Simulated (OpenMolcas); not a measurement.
# A workflow on Si

Wanted: a series of 9 runs (ROHF/def2-TZVP, CASSCF(4,4)/def2-TZVP, CASPT2(4,4)/def2-TZVP, CASPT2[IPEA 0](4,4)/def2-TZVP, SC-NEVPT2(4,4)/def2-TZVP, PC-NEVPT2(4,4)/def2-TZVP, MC-PDFT[tPBE](4,4)/def2-TZVP, MC-PDFT[ftPBE](4,4)/def2-TZVP, and more) of Si. 

The calculation is run with OpenMolcas 26.06.

52 further runs of the same task are left out: 52 set aside as unsound or not needed.

### Step 1. The energy at ROHF/def2-TZVP (run 1)

File coord.xyz:

```xyz
1

Si     0.000000     0.000000     0.000000
```

File step1.input:

```
* Si Hartree-Fock
>>> EXPORT MOLCAS_PRINT=2
&GATEWAY
BasLib
$CurrDir
Coord
coord.xyz
Basis
def2-TZVP
Group
NoSym
&SEWARD
&SCF
UHF
Spin
3
PrOrbitals
1 1
&RASSCF
FileOrb
$Project.UnaOrb
Spin
3
Nactel
2 0 0
Inactive
6
Ras2
2
OutOrbitals
Canonical
OrbListing
Nothing
```

The basis set def2-TZVP is read from a file made from the Basis Set Exchange's data (not shown).

The run is started by

```console
$ export MOLCAS_MEM=1860
$ pymolcas step1.input > step1.log
```

The program printed:

```text
--- Start Module: gateway ---
[...]
--- Stop Module: gateway /rc=_RC_ALL_IS_WELL_ ---
[...]
      Basis functions           37
[...]
--- Start Module: scf ---
[...]
       Convergence after  19 Iterations
[...]
::    Total SCF energy                               -288.8507934926
[...]
      Total spin, S                                     1.0050242323
[...]
--- Stop Module: scf /rc=_RC_ALL_IS_WELL_ ---
[...]
--- Start Module: rasscf ---
[...]
      Number of active orbitals                  2
[...]
      Spin quantum number                      1.0
[...]
      Active orbitals                            2
[...]
      Number of CSFs                             1
[...]
      Number of root(s) required                 1
[...]
      Convergence after  7 iterations
[...]
      printout of CI-coefficients larger than  0.05 for root  1
      energy=    -288.846568
      conf/sym  11     Coeff  Weight
             1  uu   1.00000 1.00000
      Natural orbitals and occupation numbers for root  1
      sym 1:   1.000000   1.000000
      ************************************************************************************************************************
      *                                                    Final results                                                     *
[...]
::    RASSCF root number  1 Total energy:   -288.84656803
[...]
      Total electronic charge=   14.000000
      Total            charge=   -0.000000
[...]
      Dipole Moment (debye):
      Origin of the operator (angstrom)=    0.0000    0.0000    0.0000
                   X= -1.2788E-12               Y= -6.5157E-12               Z=  7.2130E-11           Total=  7.2435E-11
      Quadrupole Moment (debye*angstrom):
[...]
--- Stop Module: rasscf /rc=_RC_ALL_IS_WELL_ ---
[...]
```

Run time: 5.1 s. Hardware: 1 thread of AMD EPYC 7R43 (Zen 3), shared host; peak memory 0.37 GiB.

### Step 2. The Si atom: the energy at CASSCF(4,4)/def2-TZVP (run 2)

coord.xyz is that of step 1.

File step2.inp:

```
&GATEWAY
BasLib
$CurrDir
Coord
coord.xyz
Basis
def2-TZVP
Group
NoSym
&SEWARD
&RASSCF
FileOrb
$CurrDir/step1.RasOrb
Spin
3
Nactel
4 0 0
Inactive
5
Ras2
4
OrbListing
Nothing
OrbAppear
Compact
```

The basis set def2-TZVP is read from a file made from the Basis Set Exchange's data (not shown).

Run the same way, it converges to -288.85989 Eh (log not shown).

Runs 3 to 4 aren't shown in full; the table further down has their settings and results.

### Step 3. The Si atom: a single-point energy at SC-NEVPT2(4,4)/def2-TZVP (run 5)

coord.xyz is that of step 2.

File step5.input:

```
* Si NEVPT2

&GATEWAY
 BasLib=$CurrDir
 Coord=coord.xyz
 Basis=def2-TZVP
 Group=NoSym

&SEWARD

&RASSCF
 FileOrb=$CurrDir/step2.RasOrb
 Spin=3
 Nactel=4 0 0
 Inactive=5
 Ras2=4
 OrbListing=Nothing
 OrbAppear=Compact

&CASPT2
 SC-NEVPT2
 Frozen=5
```

The basis set def2-TZVP is read from a file made from the Basis Set Exchange's data (not shown).

Run the same way, it converges to -288.91083 Eh (log not shown).

Runs 6 to 8 aren't shown in full; the table further down has their settings and results.

### Step 4. The Si atom: a single-point energy at MRCI(4,4)/def2-TZVP (run 9)

coord.xyz is that of step 3.

File step9.input:

```
>>> EXPORT MOLCAS_PRINT=2

&GATEWAY
  BASLIB = $CurrDir
  COORD = coord.xyz
  BASIS = def2-TZVP
  GROUP = NoSym

&SEWARD

&RASSCF
  FILEORB = $CurrDir/step2.RasOrb
  SPIN = 3
  NACTEL = 4 0 0
  INACTIVE = 5
  RAS2 = 4
  ORBLISTING = Nothing
  ORBAPPEAR = Compact

&MOTRA
  LUMORB
  FROZEN = 5

&GUGA
  ELECTRONS = 4
  SPIN = 3
  INACTIVE = 0
  ACTIVE = 4
  CIALL = 1

&MRCI
  SDCI
```

The basis set def2-TZVP is read from a file made from the Basis Set Exchange's data (not shown).

Run the same way, it converges to -288.92595 Eh (log not shown).

### Step 5. Overview of the runs

| run | level | active rule | inactive | energy (Eh) | dipole moment (D) of the reference | wall time |
| --- | --- | --- | --- | --- | --- | --- |
| 1 | ROHF/def2-TZVP | – | – | -288.846568 | 0.00 | 5.1 s |
| 2 | CASSCF(4,4)/def2-TZVP | full valence | 5 | -288.859887 | 0.00 | 3.6 s |
| 3 | CASPT2(4,4)/def2-TZVP | full valence | 5 | -288.908219 | 0.00 | 3.3 s |
| 4 | CASPT2[IPEA 0](4,4)/def2-TZVP | full valence | 5 | -288.917897 | 0.00 | 3.6 s |
| 5 | SC-NEVPT2(4,4)/def2-TZVP | full valence | 5 | -288.910825 | 0.00 | 3.6 s |
| 6 | PC-NEVPT2(4,4)/def2-TZVP | full valence | 5 | -288.911030 | 0.00 | 3.6 s |
| 7 | MC-PDFT[tPBE](4,4)/def2-TZVP | full valence | 5 | -289.213655 | 0.00 | 3.9 s |
| 8 | MC-PDFT[ftPBE](4,4)/def2-TZVP | full valence | 5 | -289.278830 | 0.00 | 3.9 s |
| 9 | MRCI(4,4)/def2-TZVP | full valence | 5 | -288.925951 | 0.00 | 3.6 s |

### Step 6. What came out

| quantity | value |
| --- | --- |
| Si atom, run 9: total energy | -288.92595 Eh |
| Si atom, run 9: dipole moment (CASSCF density) | 0.00 D |

Below the ROHF energy at the same shape and in the same basis (def2-TZVP): CASSCF(4,4) -13.3 mEh; CASPT2(4,4) -61.7 mEh; CASPT2[IPEA 0](4,4) -71.3 mEh; SC-NEVPT2(4,4) -64.3 mEh; PC-NEVPT2(4,4) -64.5 mEh; MRCI(4,4) -79.4 mEh. Active-space methods hold only the correlation inside their space unless a perturbation or CI step follows. All runs together took 34 s, the longest 5.1 s.
